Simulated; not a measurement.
# WCSe2O: the cost of one run

Program: an electronic-structure code. Level of theory: DFT PBE+D3(BJ), scalar-relativistic, plane waves, PAW. These are calculated values, not measurements.

4 further runs of the same task are left out: 4 set aside as unsound or not needed.

**1. The system as given**

The structure is hexagonal, space group P-6m2 (No. 187). The conventional cell has a = 3.286 Å, b = 3.286 Å, c = 32.000 Å, α = 90.00°, β = 90.00°, γ = 120.00°. W (site symmetry -6m2) has 6 Se at 2.54 Å as nearest neighbours. Around Se (site symmetry 3m) lie 3 W at 2.54 Å.

As a file:

```cif
data_structure
_symmetry_space_group_name_H-M 'P 1'
_symmetry_Int_Tables_number 1
_cell_length_a 3.2858
_cell_length_b 3.2858
_cell_length_c 32.0000
_cell_angle_alpha 90.000
_cell_angle_beta 90.000
_cell_angle_gamma 120.000
_cell_volume 299.19
loop_
_atom_site_label
_atom_site_type_symbol
_atom_site_fract_x
_atom_site_fract_y
_atom_site_fract_z
_atom_site_occupancy
W1 W 0.00000 0.00000 0.50000 1
Se1 Se 0.33333 0.66667 0.55264 1
Se2 Se 0.33333 0.66667 0.44736 1
```

This sheet was relaxed beforehand with the same method; its gap on the mesh is 1.67 eV.

**3. The grid**

Atoms count from 1 in the order of the input.

CO (O end down) is moved over the surface cell at a fixed height above a rigid substrate; the origin of the map has the adsorbate above Se2; the height is held at 3.10 Å.

- position of O4 along the first surface vector, from above Se2: 6 values from 0.000 to 0.833, periodic
- position of O4 along the second surface vector, from above Se2: 6 values from 0.000 to 0.833, periodic

Nothing else is relaxed. Points are written as (first, second).

The two vectors of the plane (Å): (3.286, 0.000, 0.000); (-1.643, 2.845, 0.000).

(The set-up runs are not shown.)

**4. The run at (0/6, 0/6) of the map's two axes**

File input.yaml:

```yaml
crystal:
  lattice:
    - [3.2857534058, 0.0, 0.0]
    - [-1.6428767029, 2.84554592, 0.0]
    - [0.0, 0.0, 22.2187093184]
  atoms:
    - { symbol: W, position: [0.0, 0.0, 0.2558364025] }
    - { symbol: Se, position: [0.3333333333, 0.6666666667, 0.3316443459] }
    - { symbol: Se, position: [0.3333333333, 0.6666666667, 0.180028459] }
    - { symbol: O, position: [0.3333333333, 0.6666666667, 0.4711664016] }
    - { symbol: C, position: [0.3333333333, 0.6666666667, 0.5229245836] }
basis:
  ecutwfc: 420
kpoints:
  mp_grid: { grid: [9, 9, 1] }
hamiltonian:
  xc: pbe
  pseudopotentials: { kind: paw, paw: { folder: soft_1 } }
  dispersion: d3bj
scf:
  occupations: { method: gaussian, width: 0.05 }
output:
  forces: true
  eigenvalues: true
efield:
  axis: 3
  dipole_correction: true
  ramp_width: 0.04
```

Started as:

```sh
dft run input.yaml --threads 1 --pin off --max-ram 3072MiB --backend cpu --events-out ev --progress --plain --runs-dir out
```

Q: Estimate wall time and peak memory on 1 thread of Intel Xeon Platinum 8259CL at 2.50GHz (Skylake/Cascade Lake), shared host.

About 11 s, with a peak of 0.49 GiB.
